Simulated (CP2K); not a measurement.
**BGeH5Br− (SMILES [GeH3][BH2-]Br): PM6**

What is the vertical electron affinity of BGeH5Br− at PM6? 

The results are computed with CP2K 2026.2.

3 further runs of the same task are left out: 1 that didn't finish, 2 set aside as unsound or not needed.

## Step 1: The molecule

BGeH5Br−: 8 atoms, total charge -1, spin state singlet. As SMILES, `[GeH3][BH2-]Br`. The shape comes from GFN2-xTB, which is rough for such elements, and wasn't checked as a minimum.

Bond lengths: Ge1–B2 2.052 Å, B2–Br3 2.010 Å, Ge1–H4 1.550 Å, Ge1–H5 1.542 Å, Ge1–H6 1.543 Å, B2–H7 1.202 Å, B2–H8 1.202 Å. Some angles: Ge1–B2–Br3 107.0°, Ge1–B2–H7 110.9°, Ge1–B2–H8 110.9°, Br3–B2–H7 108.1°, Br3–B2–H8 108.1°, B2–Ge1–H4 121.5°, B2–Ge1–H5 120.2°, B2–Ge1–H6 120.1°, H7–B2–H8 111.6°, H4–Ge1–H5 96.6°.

## Step 2: Energy and forces at PM6

gas.inp

```
&GLOBAL
    PROJECT gas
    RUN_TYPE ENERGY_FORCE
    PRINT_LEVEL MEDIUM
&END

&FORCE_EVAL
    METHOD Quickstep
    &DFT
        CHARGE -1
        &QS
            METHOD PM6
            EPS_DEFAULT 1.0E-10
            &SE
                &COULOMB
                    CUTOFF [angstrom] 50
                    RC_RANGE [angstrom] 0
                &END
                &EXCHANGE
                    CUTOFF [angstrom] 50
                    RC_RANGE [angstrom] 0
                &END
            &END
        &END
        &POISSON
            PERIODIC NONE
            POISSON_SOLVER ANALYTIC
        &END
        &SCF
            SCF_GUESS ATOMIC
            EPS_SCF 1.0E-06
            MAX_SCF 100
            ADDED_MOS 2
            &DIAGONALIZATION
                ALGORITHM STANDARD
            &END
            &MIXING
                METHOD DIRECT_P_MIXING
                ALPHA 0.4
            &END
        &END
        &PRINT
            &MOMENTS
                PERIODIC F
                REFERENCE COM
                MAX_MOMENT 1
            &END
            &MO ON
                ENERGIES T
                OCCUPATION_NUMBERS T
                NDIGITS 6
                &EACH
                    QS_SCF 0
                &END
                ADD_LAST NUMERIC
            &END
            &HIRSHFELD OFF
            &END
        &END
    &END
    &SUBSYS
        &CELL
            ABC 11.4 12 11.2
            PERIODIC NONE
        &END
        &COORD
            Ge    -0.604140     0.641110    -0.262150
            B      0.658340    -0.929250     0.125240
            Br     1.744160    -0.427560     1.740880
            H     -1.600770     0.604160    -1.448820
            H     -0.031090     2.042580    -0.556090
            H     -1.617030     1.102160     0.805940
            H      0.036840    -1.924050     0.387040
            H      1.413700    -1.109150    -0.792040
        &END
        &TOPOLOGY
            &CENTER_COORDINATES
            &END
        &END
    &END
    &PRINT
        &FORCES ON
        &END
    &END
&END
```

The run is started by

```console
$ OMP_NUM_THREADS=1 cp2k.psmp gas.inp > gas.out
```

Standard output:

```text
CP2K| version string:                                       CP2K version 2026.2
[...]
 GLOBAL| Method name                                                        CP2K
[...]
 GLOBAL| Run type                                                   ENERGY_FORCE
[...]
                             - Atoms:                                          8
[...]
                             - Spherical basis functions:                     22
[...]
 Number of electrons:                                                         20
[...]
     1 P_Mix/Diag. 0.40E+00    0.0     0.76425513       -11.7473406752 -1.17E+01
[...]
    16 DIIS/Diag.  0.10E-06    0.0     0.00000016       -16.0067159002 -2.40E-12
  *** SCF run converged in    16 steps ***
  Core-core repulsion energy [eV]:                            686.03324594936646
  Core Hamiltonian energy [eV]:                              -667.64433307656782
  Two-electron integral energy [eV]:                         -907.90760702985915
  Electronic energy [eV]:                                   -1121.59813659149745
  Total energy [eV]:                                         -435.56489064213093
  Atomic reference energy [eV]:                               431.62691345683771
  Heat of formation [kcal/mol]:                               -90.81191843739292
[...]
 SE_DIPOLE| Moment [Debye]          1.29599410      -2.46251147      -0.19272439
 SE_DIPOLE| Derivative [a.u.]       0.00000000       0.00000000       0.00000000
 ENERGY| Total FORCE_EVAL ( QS ) energy [hartree]            -16.006715900161353
 FORCES| Atomic forces [hartree/bohr]
 FORCES|   Atom     x               y               z               |f|
 FORCES|      1  4.45146695E-02 -6.03839975E-02  1.02364799E-02   7.57137272E-02
 FORCES|      2 -6.92091059E-02  6.91885632E-02 -3.28403901E-02   1.03225234E-01
 FORCES|      3  7.55037927E-03  1.34575710E-03  9.72526324E-03   1.23854768E-02
 FORCES|      4  6.15234027E-03 -9.96701553E-03  3.01471909E-04   1.17168074E-02
 FORCES|      5  1.01792977E-02 -5.13482478E-03  1.19128438E-03   1.14631447E-02
 FORCES|      6  4.34616395E-03 -8.61584634E-03  6.16903599E-03   1.14533381E-02
 FORCES|      7 -1.52755270E-03  6.91243451E-03  2.40012962E-03   7.47501106E-03
 FORCES|      8 -2.00619211E-03  6.65492938E-03  2.81672512E-03   7.49978882E-03
 FORCES| Sum     1.05818132E-16  1.87350135E-16  2.94902991E-16
 FORCES| Total atomic force                                       3.65055235E-16
[...]
```

Run time: 0.44 s. Hardware: 1 thread of Arm Neoverse N1, shared host; peak memory 0.14 GiB.

## Step 3: Doublet [BGeH5Br]2− at the same level

molecule.inp

```
&FORCE_EVAL
    METHOD Quickstep
    &DFT
        CHARGE -2
        MULTIPLICITY 2
        LSD T
        &QS
            METHOD PM6
            EPS_DEFAULT 1.0E-10
            &SE
                &COULOMB
                    CUTOFF [angstrom] 50
                    RC_RANGE [angstrom] 0
                &END
                &EXCHANGE
                    CUTOFF [angstrom] 50
                    RC_RANGE [angstrom] 0
                &END
            &END
        &END
        &POISSON
            PERIODIC NONE
            POISSON_SOLVER ANALYTIC
        &END
        &SCF
            SCF_GUESS ATOMIC
            EPS_SCF 1.0E-06
            MAX_SCF 150
            ADDED_MOS 8
            &DIAGONALIZATION
                ALGORITHM STANDARD
            &END
            &MIXING
                METHOD DIRECT_P_MIXING
                ALPHA 0.4
            &END
        &END
        &PRINT
            &MOMENTS
                PERIODIC F
                REFERENCE COM
                MAX_MOMENT 1
            &END
            &MO ON
                ENERGIES T
                OCCUPATION_NUMBERS T
                NDIGITS 6
                &EACH
                    QS_SCF 0
                &END
                ADD_LAST NUMERIC
            &END
            &HIRSHFELD OFF
            &END
        &END
    &END
    &SUBSYS
        &CELL
            ABC 11.4 12 11.2
            PERIODIC NONE
        &END
        &COORD
            Ge    -0.604140     0.641110    -0.262150
            B      0.658340    -0.929250     0.125240
            Br     1.744160    -0.427560     1.740880
            H     -1.600770     0.604160    -1.448820
            H     -0.031090     2.042580    -0.556090
            H     -1.617030     1.102160     0.805940
            H      0.036840    -1.924050     0.387040
            H      1.413700    -1.109150    -0.792040
        &END
        &TOPOLOGY
            &CENTER_COORDINATES
            &END
        &END
    &END
    &PRINT
        &FORCES ON
        &END
    &END
&END

&GLOBAL
    PROJECT molecule
    RUN_TYPE ENERGY_FORCE
    PRINT_LEVEL MEDIUM
&END
```

The run is started by

```console
$ OMP_NUM_THREADS=1 cp2k.psmp -i molecule.inp -o molecule.out
```

Standard output:

```text
CP2K| version string:                                       CP2K version 2026.2
[...]
 GLOBAL| Method name                                                        CP2K
[...]
 GLOBAL| Run type                                                   ENERGY_FORCE
[...]
                             - Atoms:                                          8
[...]
                             - Spherical basis functions:                     22
[...]
 Number of electrons:                                                         11
[...]
     1 P_Mix/Diag. 0.40E+00    0.0     0.46479566       -10.6753554395 -1.07E+01
[...]
    21 DIIS/Diag.  0.20E-06    0.0     0.00000044       -15.8312255436 -4.76E-12
  *** SCF run converged in    21 steps ***
  Core-core repulsion energy [eV]:                            686.03324594936646
  Core Hamiltonian energy [eV]:                              -691.45562281694504
  Two-electron integral energy [eV]:                         -850.73435663776138
  Electronic energy [eV]:                                   -1116.82280113582578
  Total energy [eV]:                                         -430.78955518645932
  Atomic reference energy [eV]:                               431.62691345683771
  Heat of formation [kcal/mol]:                                19.30994197641888
[...]
 SE_DIPOLE| Moment [Debye]          1.92708950      -4.22640140      -0.67805947
 SE_DIPOLE| Derivative [a.u.]       0.00000000       0.00000000       0.00000000
 ENERGY| Total FORCE_EVAL ( QS ) energy [hartree]            -15.831225543594666
 FORCES| Atomic forces [hartree/bohr]
 FORCES|   Atom     x               y               z               |f|
 FORCES|      1  3.47638114E-02 -5.63472573E-02  1.64970865E-03   6.62288270E-02
 FORCES|      2 -6.56339931E-02  7.11510053E-02 -2.73338480E-02   1.00585416E-01
 FORCES|      3  1.78121317E-02  1.66054432E-03  2.19394569E-02   2.83084654E-02
 FORCES|      4  3.15508074E-03 -6.91162333E-03 -1.07935366E-03   7.67398696E-03
 FORCES|      5  1.08823952E-02 -8.24624381E-03  2.02545409E-03   1.38032433E-02
 FORCES|      6  6.83628141E-03 -1.06814335E-02  5.47465848E-03   1.38130247E-02
 FORCES|      7 -7.53348549E-04  6.54506379E-03 -4.03901213E-03   7.72780778E-03
 FORCES|      8 -7.06235884E-03  2.82994449E-03  1.36293569E-03   7.72936556E-03
 FORCES| Sum     3.33066907E-16  1.38777878E-17  2.77555756E-17
 FORCES| Total atomic force                                       3.34509387E-16
[...]
```

It took 0.5 s on 1 thread of Arm Neoverse N1, shared host; peak memory 0.14 GiB.

## Step 4: Summary of results

At PM6:

```
                                                      quantity           value
                                singlet BGeH5Br−: total energy    -16.00672 Eh
                                 singlet BGeH5Br−: HOMO energy        -4.56 eV
                                 singlet BGeH5Br−: LUMO energy         4.97 eV
                               singlet BGeH5Br−: HOMO–LUMO gap         9.54 eV
   singlet BGeH5Br−: heat of formation at this unrelaxed shape  -90.8 kcal/mol
                    singlet BGeH5Br−: largest force on an atom      5.308 eV/Å
                             doublet [BGeH5Br]2−: total energy    -15.83123 Eh
       doublet [BGeH5Br]2−: HOMO energy (highest over α and β)         4.58 eV
        doublet [BGeH5Br]2−: LUMO energy (lowest over α and β)        11.04 eV
doublet [BGeH5Br]2−: heat of formation at this unrelaxed shape   19.3 kcal/mol
                 doublet [BGeH5Br]2−: largest force on an atom      5.172 eV/Å
           vertical electron affinity (to the doublet dianion)       -4.775 eV
```

The dianion lies 4.78 eV (110 kcal/mol) above the anion: the electron isn't bound at this level. The largest force (singlet BGeH5Br−) is 5.31 eV/Å: the shape isn't a stationary point for this species at this level. The HOMO (doublet [BGeH5Br]2−) lies at positive energy, 4.58 eV: the electron is unbound at this level or held by a compact basis; values depend on the basis.
